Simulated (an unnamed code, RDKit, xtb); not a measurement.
# C6H6O2: ranking a sample of isomers

A sample of isomers of C6H6O2 is drawn. Aim: find which of them has the lowest free energy at 298.15 K, then its properties. The sample is small against all isomers, and the most stable one of this formula need not be in it.

Plan: many cheap relaxations first (GFN2-xTB), then density-functional screening, relaxation at r2SCAN-D4/def2-SVP, vibrations (at GFN2-xTB) and a final energy. The numbers are computed, not measured.

## (1) Drawing up candidates

Isomers were taken from a list of plausible structures; this is a sample, not all of them. That gives 14 candidates, of which 1 could not be built in three dimensions.

```tsv
label	SMILES	spin
c131	C=C=C/C=C/OC=O	singlet
c153	O=C(O)[C@@]12C=C[C@@H]1C2	singlet
c169	Oc1ccc(O)cc1	singlet
c336	C=C=CC(=O)OC=C	singlet
c345	CCC(=O)C#CC=O	singlet
c357	C=C/C(C=O)=C\C=O	singlet
c389	C#CC(=O)OC1CC1	singlet
c534	C#CC(=O)OC(=C)C	singlet
c583	Oc1cccc(O)c1	singlet
c667	CC#CC(C=O)C=O	singlet
c712	Oc1ccccc1O	singlet
c752	CC(=O)[C@@H]1C=CC1=O	singlet
c972	Cc1ccoc(=O)c1	singlet
```

Candidates are built by distance geometry, with a force field where one applies, in up to four conformers (letters a to d).

## (2) First filter: tight binding

All 26 starts are relaxed the same way. One of them, c667b (taken from a list of plausible isomers, embedded by distance geometry and MMFF94), in full:

start.xyz

```xyz
14
c667b
C     -3.710504    -1.646004    -0.055061
C     -3.136115    -0.477760     0.582959
C     -2.674513     0.547442     1.076760
C     -2.041387     1.744800     1.687989
C     -0.662806     1.483242     2.020012
C     -2.235844     2.988541     0.823592
O      0.247142     2.339795     1.921296
O     -3.058383     3.104008    -0.090518
H     -2.954268    -2.377682    -0.227013
H     -4.473226    -2.087262     0.626262
H     -4.193003    -1.423149    -0.978638
H     -2.571391     1.955290     2.621354
H     -0.416862     0.484272     2.509938
H     -1.613974     3.854552     1.106611
```

Run with:

```sh
$ xtb start.xyz --gfn 2 --opt
```

The program printed (excerpt; [...] marks lines left out):

```text
* xtb version 6.7.1
[...]
          :  # basis functions                  38          :
[...]
          :  # electrons                        42          :
[...]
          :  Hamiltonian                  GFN2-xTB          :
[...]
          :  net charge                          0          :
          :  unpaired electrons                  0          :
[...]
   *** convergence criteria satisfied after 12 iterations ***
[...]
   *** GEOMETRY OPTIMIZATION CONVERGED AFTER 35 ITERATIONS ***
[...]
   *** convergence criteria satisfied after 3 iterations ***
[...]
         ::                     SUMMARY                     ::
         :::::::::::::::::::::::::::::::::::::::::::::::::::::
         :: total energy             -23.922528455977 Eh    ::
         :: gradient norm              0.000631876693 Eh/a0 ::
         :: HOMO-LUMO gap              3.019590751035 eV    ::
         ::.................................................::
         :: SCC energy               -24.288784215900 Eh    ::
         :: -> isotropic ES            0.041945657629 Eh    ::
         :: -> anisotropic ES          0.000871115234 Eh    ::
         :: -> anisotropic XC          0.010035706133 Eh    ::
         :: -> dispersion             -0.008584464337 Eh    ::
         :: repulsion energy           0.366255759923 Eh    ::
         :: add. restraining           0.000000000000 Eh    ::
         :: total charge              -0.000000000000 e     ::
         :::::::::::::::::::::::::::::::::::::::::::::::::::::
[...]
        21        2.0000           -0.4054828             -11.0337 (HOMO)
        22                         -0.2945149              -8.0142 (LUMO)
[...]
     #   Z          covCN         q      C6AA      α(0)
     1   6          3.753    -0.090    22.280     6.731
     2   6          1.960    -0.028    31.814     9.109
     3   6          1.972    -0.059    32.646     9.227
     4   6          3.854    -0.038    21.211     6.550
     5   6          2.771     0.220    23.356     7.915
     6   6          2.769     0.225    23.265     7.900
     7   8          0.856    -0.310    19.961     5.990
     8   8          0.856    -0.291    19.629     5.940
     9   1          0.925     0.061     2.185     2.312
    10   1          0.925     0.061     2.192     2.315
    11   1          0.925     0.066     2.130     2.282
    12   1          0.924     0.103     1.760     2.075
    13   1          0.922     0.041     2.433     2.440
    14   1          0.922     0.039     2.467     2.456
[...]
     #   Z sym  total        # sym  WBO       # sym  WBO       # sym  WBO
 ---------------------------------------------------------------------------
     1   6      3.995 --     2      1.071    10      0.963     9      0.962
                            11      0.961
     2   6      3.980 --     3      2.802     1      1.071
     3   6      3.975 --     2      2.802     4      1.043
     4   6      3.995 --     3      1.043     5      0.950     6      0.932
                            12      0.902
     5   6      3.915 --     7      1.930     4      0.950    13      0.930
     6   6      3.917 --     8      1.948     4      0.932    14      0.929
     7   8      2.120 --     5      1.930
     8   8      2.145 --     6      1.948
     9   1      0.996 --     1      0.962
    10   1      0.995 --     1      0.963
    11   1      0.995 --     1      0.961
[...]
molecular dipole:
                 x           y           z       tot (Debye)
 q only:       -0.539      -0.913       0.181
   full:       -0.520      -0.967       0.278       2.878
molecular quadrupole (traceless):
[...]
          | TOTAL ENERGY              -23.922528455977 Eh   |
          | GRADIENT NORM               0.000631876693 Eh/α |
          | HOMO-LUMO GAP               3.019590751035 eV   |
           -------------------------------------------------
[...]
```

## (3) Distinct minima at GFN2-xTB

26 of the 26 relaxations converged; 1 ended on a minimum already found. 25 distinct structures remain, the lowest 22 here:

```tsv
label	start	SMILES after	spin	energy (kcal/mol)
c583a	drawn	Oc1cccc(O)c1	singlet	0.0
c169a	drawn	Oc1ccc(O)cc1	singlet	0.6
c972a	drawn	Cc1ccoc(=O)c1	singlet	1.2
c712a	drawn	Oc1ccccc1O	singlet	5.0
c752a	drawn	CC(=O)[C@@H]1C=CC1=O	singlet	44.8
c153a	drawn	O=C(O)[C@@]12C=C[C@@H]1C2	singlet	48.2
c153b	drawn	O=C(O)[C@@]12C=C[C@@H]1C2	singlet	48.6
c336b	drawn	C=C=CC(=O)OC=C	singlet	53.4
c336a	drawn	C=C=CC(=O)OC=C	singlet	53.5
c336d	drawn	C=C=CC(=O)OC=C	singlet	54.8
c336c	drawn	C=C=CC(=O)OC=C	singlet	54.8
c131b	drawn	C=C=C/C=C/OC=O	singlet	55.7
c389a	drawn	C#CC(=O)OC1CC1	singlet	55.7
c534a	drawn	C#CC(=O)OC(=C)C	singlet	55.8
c131a	drawn	C=C=C/C=C/OC=O	singlet	55.9
c534b	drawn	C#CC(=O)OC(=C)C	singlet	56.3
c131c	drawn	C=C=C/C=C/OC=O	singlet	56.8
c357b	drawn	C=C/C(C=O)=C\C=O	singlet	62.5
c357d	drawn	C=C/C(C=O)=C\C=O	singlet	62.7
c345b	drawn	CCC(=O)C#CC=O	singlet	63.1
c357c	drawn	C=C/C(C=O)=C\C=O	singlet	63.1
c357a	drawn	C=C/C(C=O)=C\C=O	singlet	63.7
```

## (4) Screening with a density functional

A choice of the minima (the low ones first, few conformers of a pattern, up to a cap) and the lowest that fell apart get a single point at r2SCAN-D4/def2-SVP on the tight-binding geometry, and one at HF/STO-3G for comparison. The lowest singlets are also tried as triplets at the same geometry (label ending in t). Within 60 kcal/mol but not screened, among others: c336d, c336c, c131c. The first, c583a:

input.yaml

```yaml
basis:
  gaussian: {orbitals: def2-SVP}
crystal:
  periodic: [false, false, false]
  atoms:
    - {symbol: C, position_ang: [-3.635584, 0.936202, 0.943948]}
    - {symbol: C, position_ang: [-3.438197, -0.380775, 0.544657]}
    - {symbol: C, position_ang: [-2.154033, -0.887051, 0.478256]}
    - {symbol: C, position_ang: [-1.062545, -0.104074, 0.802718]}
    - {symbol: C, position_ang: [-1.258843, 1.213034, 1.202276]}
    - {symbol: C, position_ang: [-2.545321, 1.731945, 1.272553]}
    - {symbol: O, position_ang: [-4.909645, 1.409328, 1.000795]}
    - {symbol: O, position_ang: [-0.167069, 1.961581, 1.515973]}
    - {symbol: H, position_ang: [-4.907384, 2.329671, 1.289721]}
    - {symbol: H, position_ang: [-4.296694, -0.981681, 0.294156]}
    - {symbol: H, position_ang: [-2.001381, -1.909309, 0.167991]}
    - {symbol: H, position_ang: [-0.057346, -0.488632, 0.754310]}
    - {symbol: H, position_ang: [-0.439281, 2.849826, 1.775627]}
    - {symbol: H, position_ang: [-2.698989, 2.759604, 1.584258]}
magnetization: {spin_polarized: false}
hamiltonian: {xc: {name: r2SCAN}, dispersion: d4}
scf: {lower_state_search: "off"}
```

Run with:

```sh
$ dft run input.yaml --threads 4 --pin off --max-ram 8700MiB --events-out events.jsonl --progress --plain --runs-dir runs
```

The program printed (excerpt; [...] marks lines left out):

```text
Warning: RAYON_NUM_THREADS=4 ignored (pool sized by the plan → 4); use --threads N
Functional definition: r2SCAN
  name "r2SCAN"
[...]
1582 factors; their error is unknown
[...]
mean field -10400.25309075 eV, -382.2022515402 hartree, gradient 6.7e-6 eV, S^2 0.000000; 0 other end points of the search recorded, 0 dependent functions left out
reference -10400.25310049 eV, -382.2022518983 hartree; 29, 29 occupied and 113, 113 virtual orbitals, 1582 factors
Total energy: -10400.34769650 eV, -382.2057282377 hartree
Checks for a lower state left out: stability, starts, cluster_reference, orbital_swaps, neighbouring_geometries, increment
```

Run time: 1.6 s. Hardware: 4 threads of Arm Neoverse V2, shared host; peak memory 0.19 GiB.

Relative energies in kcal/mol, each column from its lowest structure that stays in one piece:

```tsv
label	SMILES	spin	GFN2-xTB	HF/STO-3G	r2SCAN-D4/def2-SVP
c583a	Oc1cccc(O)c1	singlet	0.0	0.0	0.0
c169a	Oc1ccc(O)cc1	singlet	0.6	1.2	1.9
c972a	Cc1ccoc(=O)c1	singlet	1.2	4.1	3.8
c712a	Oc1ccccc1O	singlet	5.0	5.1	4.1
c752a	CC(=O)[C@@H]1C=CC1=O	singlet	44.8	42.3	40.0
c336a	C=C=CC(=O)OC=C	singlet	53.5	74.4	53.1
c336b	C=C=CC(=O)OC=C	singlet	53.4	74.4	53.4
c153a	O=C(O)[C@@]12C=C[C@@H]1C2	singlet	48.2	68.5	53.9
c153b	O=C(O)[C@@]12C=C[C@@H]1C2	singlet	48.6	68.2	54.3
c131a	C=C=C/C=C/OC=O	singlet	55.9	78.5	57.8
c131b	C=C=C/C=C/OC=O	singlet	55.7	80.7	58.0
c534a	C#CC(=O)OC(=C)C	singlet	55.8	67.4	64.3
c534b	C#CC(=O)OC(=C)C	singlet	56.3	69.8	65.6
c389a	C#CC(=O)OC1CC1	singlet	55.7	66.4	71.5
c972at	Cc1ccoc(=O)c1	triplet	–	–	72.3
c169at	Oc1ccc(O)cc1	triplet	–	–	84.8
c583at	Oc1cccc(O)c1	triplet	–	–	93.8
```


## (5) Third filter: density-functional geometries

4 candidates are relaxed at r2SCAN-D4/def2-SVP (chosen among the lowest in one piece). The first, c583a:

input.yaml

```yaml
crystal:
  periodic: [false, false, false]
  atoms:
    - symbol: C
      position_ang: [-3.635584, 0.936202, 0.943948]
    - symbol: C
      position_ang: [-3.438197, -0.380775, 0.544657]
    - symbol: C
      position_ang: [-2.154033, -0.887051, 0.478256]
    - symbol: C
      position_ang: [-1.062545, -0.104074, 0.802718]
    - symbol: C
      position_ang: [-1.258843, 1.213034, 1.202276]
    - symbol: C
      position_ang: [-2.545321, 1.731945, 1.272553]
    - symbol: O
      position_ang: [-4.909645, 1.409328, 1.000795]
    - symbol: O
      position_ang: [-0.167069, 1.961581, 1.515973]
    - symbol: H
      position_ang: [-4.907384, 2.329671, 1.289721]
    - symbol: H
      position_ang: [-4.296694, -0.981681, 0.294156]
    - symbol: H
      position_ang: [-2.001381, -1.909309, 0.167991]
    - symbol: H
      position_ang: [-0.057346, -0.488632, 0.754310]
    - symbol: H
      position_ang: [-0.439281, 2.849826, 1.775627]
    - symbol: H
      position_ang: [-2.698989, 2.759604, 1.584258]
basis:
  gaussian: {orbitals: def2-SVP}
hamiltonian: {xc: r2scan, dispersion: d4}
scf: {lower_state_search: "off"}
relax: {f_tol: 0.006}
```

Run with:

```sh
$ dft run input.yaml --threads 4 --pin off --max-ram 8700MiB --events-out events.jsonl --progress --plain --runs-dir runs
```

The program printed (excerpt; [...] marks lines left out):

```text
Warning: RAYON_NUM_THREADS=4 ignored (pool sized by the plan → 4); use --threads N
[...]
[... 2 set-up lines as earlier in the session ...]
[...]
1582 factors; their error is unknown
[...]
mean field -10400.25308909 eV, -382.2022514794 hartree, gradient 1.8e-6 eV, S^2 0.000000; 0 other end points of the search recorded, 0 dependent functions left out
[...]
reference -10400.25309884 eV, -382.2022518375 hartree; 29, 29 occupied and 113, 113 virtual orbitals, 1582 factors
relax step   1: F+E_penalty+E_count = -10400.34768511 eV  Δ(F+E_penalty+E_count) = +0.000e0 eV  max|allowed force component| = 5.491e-1 eV/Å  Δτ_max = 0.0000 Å  (20 SCF iters, accepted)
[...]
relax step   3: F+E_penalty+E_count = -10400.39374190 eV  Δ(F+E_penalty+E_count) = -3.667e-3 eV  max|allowed force component| = 1.448e-2 eV/Å  Δτ_max = 0.0080 Å  (22 SCF iters, accepted)
[...]
Atom 5 at    -2.547589     1.747070     1.277105 Å, force     0.000181    -0.001093    -0.000400 eV/Å
Atom 6 at    -4.920254     1.406461     0.999156 Å, force    -0.000619    -0.000789    -0.000454 eV/Å
Atom 7 at    -0.156008     1.961085     1.516621 Å, force     0.000826    -0.000699     0.000103 eV/Å
Atom 8 at    -4.906208     2.327884     1.289445 Å, force     0.000123    -0.000702    -0.000149 eV/Å
Atom 9 at    -4.324326    -0.995106     0.287773 Å, force    -0.000238     0.000639     0.000216 eV/Å
Atom 10 at    -1.998859    -1.926785     0.162752 Å, force     0.000022    -0.000261     0.000007 eV/Å
Atom 11 at    -0.026437    -0.494812     0.754741 Å, force     0.000048     0.000695     0.000170 eV/Å
Atom 12 at    -0.440107     2.847714     1.774810 Å, force     0.000084    -0.000630    -0.000290 eV/Å
Atom 13 at    -2.702870     2.786756     1.592392 Å, force     0.000053    -0.000359    -0.000039 eV/Å
Dipole moment:    -0.075878     0.508029     0.154101 e Å
Checks for a lower state left out: stability, starts, cluster_reference, orbital_swaps, neighbouring_geometries, increment
```

It took 7.2 s on 4 threads of Arm Neoverse V2, shared host; peak memory 0.2 GiB.

Energy change by step (eV): 0.0000, -0.0424, -0.0461, -0.0461.

After the run. Bond lengths: C1–C2 1.401 Å, C2–C3 1.396 Å, C3–C4 1.396 Å, C4–C5 1.401 Å, C1–C6 1.403 Å, C5–C6 1.403 Å, C1–O7 1.356 Å, C5–O8 1.356 Å, O7–H9 0.966 Å, C2–H10 1.092 Å, C3–H11 1.094 Å, C4–H12 1.092 Å, O8–H13 0.966 Å, C6–H14 1.097 Å. Some angles: C1–C2–C3 118.9°, C2–C1–C6 120.3°, C2–C1–O7 117.8°, C6–C1–O7 122.0°, C2–C3–C4 121.7°, C3–C4–C5 118.9°, C4–C5–C6 120.3°, C4–C5–O8 117.8°, C6–C5–O8 122.0°, C1–C6–C5 119.9°.

## (6) After refinement

```tsv
label	spin	r2SCAN-D4/def2-SVP (kcal/mol)	r2SCAN-D4/def2-SVP, relaxed (kcal/mol)	time
c712a	singlet	4.1	0.0	50 s
c583a	singlet	0.0	0.8	7.2 s
c169a	singlet	1.9	2.7	7.5 s
c972a	singlet	3.8	4.4	12 s
```

c712a: Bond lengths: C1–C2 1.395 Å, C2–C3 1.400 Å, C3–C4 1.396 Å, C4–C5 1.402 Å, C1–C6 1.411 Å, C5–C6 1.393 Å, C1–O7 1.353 Å, C6–O8 1.369 Å, O7–H9 0.970 Å, C2–H10 1.093 Å, C3–H11 1.093 Å, C4–H12 1.093 Å, C5–H13 1.096 Å, O8–H14 0.966 Å. Some angles: C1–C2–C3 120.2°, C2–C1–C6 119.3°, C2–C1–O7 120.8°, C6–C1–O7 119.9°, C2–C3–C4 120.4°, C3–C4–C5 119.8°, C4–C5–C6 119.9°, C1–C6–C5 120.5°, C1–C6–O8 114.7°, C5–C6–O8 124.8°.

c583a: Bond lengths: C1–C2 1.401 Å, C2–C3 1.396 Å, C3–C4 1.396 Å, C4–C5 1.401 Å, C1–C6 1.403 Å, C5–C6 1.403 Å, C1–O7 1.356 Å, C5–O8 1.356 Å, O7–H9 0.966 Å, C2–H10 1.092 Å, C3–H11 1.094 Å, C4–H12 1.092 Å, O8–H13 0.966 Å, C6–H14 1.097 Å. Some angles: C1–C2–C3 118.9°, C2–C1–C6 120.3°, C2–C1–O7 117.8°, C6–C1–O7 122.0°, C2–C3–C4 121.7°, C3–C4–C5 118.9°, C4–C5–C6 120.3°, C4–C5–O8 117.8°, C6–C5–O8 122.0°, C1–C6–C5 119.9°.

c169a: Bond lengths: C1–C2 1.400 Å, C2–C3 1.396 Å, C3–C4 1.403 Å, C4–C5 1.400 Å, C1–C6 1.403 Å, C5–C6 1.396 Å, C1–O7 1.361 Å, C4–O8 1.361 Å, O7–H9 0.966 Å, C2–H10 1.093 Å, C3–H11 1.096 Å, O8–H12 0.966 Å, C5–H13 1.093 Å, C6–H14 1.096 Å. Some angles: C1–C2–C3 120.2°, C2–C1–C6 119.2°, C2–C1–O7 118.0°, C6–C1–O7 122.9°, C2–C3–C4 120.7°, C3–C4–C5 119.2°, C3–C4–O8 122.9°, C5–C4–O8 118.0°, C4–C5–C6 120.2°, C1–C6–C5 120.7°.

c972a: Bond lengths: C1–C2 1.497 Å, C2–C3 1.437 Å, C3–C4 1.358 Å, C2–C6 1.371 Å, C5–C6 1.445 Å, C4–O7 1.333 Å, C5–O7 1.426 Å, C5–O8 1.202 Å, C1–H9 1.098 Å, C1–H10 1.103 Å, C1–H11 1.103 Å, C3–H12 1.092 Å, C4–H13 1.094 Å, C6–H14 1.093 Å. Some angles: C1–C2–C3 119.4°, C1–C2–C6 122.2°, C3–C2–C6 118.5°, C2–C3–C4 118.6°, C3–C4–O7 123.3°, C2–C6–C5 122.9°, C6–C5–O7 114.4°, C6–C5–O8 128.6°, O7–C5–O8 117.1°, C4–O7–C5 122.3°.

## (7) Vibrations and thermal terms

The lowest few in one piece go on as finalists. In this search the thermal terms come from GFN2-xTB at its own nearest minimum. The first, c712a:

start.xyz

```xyz
14
c712a
C     -3.511291     0.801604     0.975882
C     -3.234291    -0.462790     0.454425
C     -1.908263    -0.884800     0.299013
C     -0.853163    -0.045952     0.663587
C     -1.123400     1.225625     1.188201
C     -2.442464     1.646426     1.343280
O     -4.787984     1.222150     1.131238
O     -2.820094     2.863293     1.843298
H     -4.749419     2.117304     1.503556
H     -4.075579    -1.102660     0.175577
H     -1.703915    -1.877652    -0.110677
H      0.183140    -0.372116     0.543496
H     -0.305623     1.894911     1.478837
H     -2.035122     3.378624     2.068510
```

Run with:

```sh
$ xtb start.xyz --gfn 2 --ohess tight
```

The program printed (excerpt; [...] marks lines left out):

```text
* xtb version 6.7.1
[...]
          :  # basis functions                  38          :
[...]
          :  # electrons                        42          :
[...]
          :  Hamiltonian                  GFN2-xTB          :
[...]
          :  net charge                          0          :
          :  unpaired electrons                  0          :
[...]
   *** convergence criteria satisfied after 11 iterations ***
[...]
   *** GEOMETRY OPTIMIZATION CONVERGED AFTER 6 ITERATIONS ***
[...]
   *** convergence criteria satisfied after 3 iterations ***
[...]
         ::                     SUMMARY                     ::
         :::::::::::::::::::::::::::::::::::::::::::::::::::::
         :: total energy             -24.027986899348 Eh    ::
         :: gradient norm              0.000174166023 Eh/a0 ::
         :: HOMO-LUMO gap              4.189582658976 eV    ::
         ::.................................................::
         :: SCC energy               -24.358913976589 Eh    ::
         :: -> isotropic ES            0.040115708882 Eh    ::
         :: -> anisotropic ES          0.002661624698 Eh    ::
         :: -> anisotropic XC          0.004927957481 Eh    ::
         :: -> dispersion             -0.010285606936 Eh    ::
         :: repulsion energy           0.330927077241 Eh    ::
         :: add. restraining           0.000000000000 Eh    ::
         :: total charge              -0.000000000000 e     ::
         :::::::::::::::::::::::::::::::::::::::::::::::::::::
[...]
        21        2.0000           -0.3740966             -10.1797 (HOMO)
        22                         -0.2201322              -5.9901 (LUMO)
[...]
molecular dipole:
                 x           y           z       tot (Debye)
 q only:        0.502       0.351       0.154
   full:        0.796       0.619       0.269       2.654
molecular quadrupole (traceless):
[...]
          | TOTAL ENERGY              -24.027986899349 Eh   |
          | TOTAL ENTHALPY            -23.915051869078 Eh   |
          | TOTAL FREE ENERGY         -23.953202017536 Eh   |
          | GRADIENT NORM               0.000174123582 Eh/α |
[...]
```

## (8) Thermal terms of the finalists

As xtb prints them, at 298.15 K, with its own treatment of low modes:

```tsv
label	SMILES	spin	lowest mode (cm⁻¹)	zero-point (kcal/mol)	G − E (kcal/mol)
c712a	Oc1ccccc1O	singlet	176	66.0	46.9
c583a	Oc1cccc(O)c1	singlet	217	65.9	47.2
c169a	Oc1ccc(O)cc1	singlet	144	65.9	47.1
c972a	Cc1ccoc(=O)c1	singlet	97	65.8	46.1
```

## (9) Last filter: a higher level

Each finalist gets a single point at CCSD(T)/def2-SVP + MP2/def2-TZVPP - MP2/def2-SVP.

c712a, CCSD(T)/def2-SVP:

input.yaml

```yaml
crystal:
  periodic: [false, false, false]
  atoms:
    - {symbol: C, position_ang: [-3.511291, 0.801604, 0.975882]}
    - {symbol: C, position_ang: [-3.234291, -0.462790, 0.454425]}
    - {symbol: C, position_ang: [-1.908263, -0.884800, 0.299013]}
    - {symbol: C, position_ang: [-0.853163, -0.045952, 0.663587]}
    - {symbol: C, position_ang: [-1.123400, 1.225625, 1.188201]}
    - {symbol: C, position_ang: [-2.442464, 1.646426, 1.343280]}
    - {symbol: O, position_ang: [-4.787984, 1.222150, 1.131238]}
    - {symbol: O, position_ang: [-2.820094, 2.863293, 1.843298]}
    - {symbol: H, position_ang: [-4.749419, 2.117304, 1.503556]}
    - {symbol: H, position_ang: [-4.075579, -1.102660, 0.175577]}
    - {symbol: H, position_ang: [-1.703915, -1.877652, -0.110677]}
    - {symbol: H, position_ang: [0.183140, -0.372116, 0.543496]}
    - {symbol: H, position_ang: [-0.305623, 1.894911, 1.478837]}
    - {symbol: H, position_ang: [-2.035122, 3.378624, 2.068510]}
basis:
  gaussian:
    orbitals: def2-SVP
correlation:
  method: ccsd_t
  frozen_orbitals: {C: 1, H: 0, O: 1}
```

Run with:

```sh
$ dft run input.yaml --threads 4 --pin off --max-ram 8700MiB --events-out events.jsonl --progress --plain --runs-dir runs
```

The program printed (excerpt; [...] marks lines left out):

```text
Warning: RAYON_NUM_THREADS=4 ignored (pool sized by the plan → 4); use --threads N
Functional definition: HF
  name "HF"
[...]
1445 factors; integrals over basis functions are off by at most 1.5e-3 eV
[...]
mean field -10343.96725176 eV, -380.1337851093 hartree, gradient 2.9e-6 eV, S^2 0.000000; 0 other end points of the search recorded, 0 dependent functions left out; unrestricted orbitals would lower it
8 core orbitals not correlated: weight in the atoms' cores, before any rotation towards them, 1.000 or more for the frozen orbitals, at most 0.000 for the correlated occupied ones
reference -10343.96725176 eV, -380.1337851093 hartree; 21, 21 occupied and 113, 113 virtual orbitals, 1445 factors
second order -31.22008019 eV of doubles, -0.00000000 eV of singles
cycle   1  -31.25590385 eV  change   -3.6e-2 eV  update   1.3e-1
[...]
cycle  10  -32.26745854 eV  change   -5.9e-6 eV  update   2.2e-5
perturbative correction -1.25542762 eV, -0.0461361139 hartree
Total energy: -10377.49013792 eV, -381.3657284530 hartree
```

It took 28 s on 4 threads of Arm Neoverse V2, shared host; peak memory 1.3 GiB.

[end of part 1 of 2]
